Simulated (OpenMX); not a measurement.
Runs of OpenMX 3.8.5 on CuF. The structure is tetragonal, space group P4/mmm (No. 123). The conventional cell has a = 2.471 Å, b = 2.471 Å, c = 3.417 Å, α = 90.00°, β = 90.00°, γ = 90.00°. Cu (site symmetry 4/mmm) has 8 F at 2.44 Å and 4 Cu at 2.47 Å as nearest neighbours. F (site symmetry 4/mmm) is surrounded by 8 Cu at 2.44 Å and 4 F at 2.47 Å. The cell was built by a generator and needn't be a form met in nature.

```csv
level,gap on the mesh (eV),pressure (GPa),largest force (eV/Å)
PBE,none,6.4,0.06
PBE+D4,none,3.1,0.06
PBE+D3(BJ),none,(a),0.06
PBE+D3,none,3.2,0.06
```

Alike in all rows: task single point; potentials or basis OpenMX 2013 PBE set, Cu6.0H-s3p2d2, F6.0-s2p2d1, grid cutoff 500 Ry; no spin polarisation; cell as given; k mesh 9 × 9 × 7; smearing fermi-dirac 0.05 eV.

Q: Fill in the values left out.

A: (a) 2.5.

Caveats: the basis of atomic orbitals isn't converged, which shifts pressures, moduli and gaps; the run has no spin polarisation; semilocal functionals often make such compounds metallic where correlation or magnetic order opens a gap, which also shifts bond lengths; pairwise dispersion overbinds metals, which lowers pressure and volume (some runs).

A k mesh can miss the band edges.

A gap of «none» marks a metal or a gap under the smearing width.

Not every run made on this cell is shown here.

Wall times with 2 atoms in the input: PBE single point, 59 s; PBE+D3 single point, 60 s; PBE+D4 single point, 61 s; PBE+D3(BJ) single point, 62 s. They ran on one thread of Arm Neoverse V2. This isn't a like-for-like benchmark. The hosts were shared with other jobs, which can slow a run.
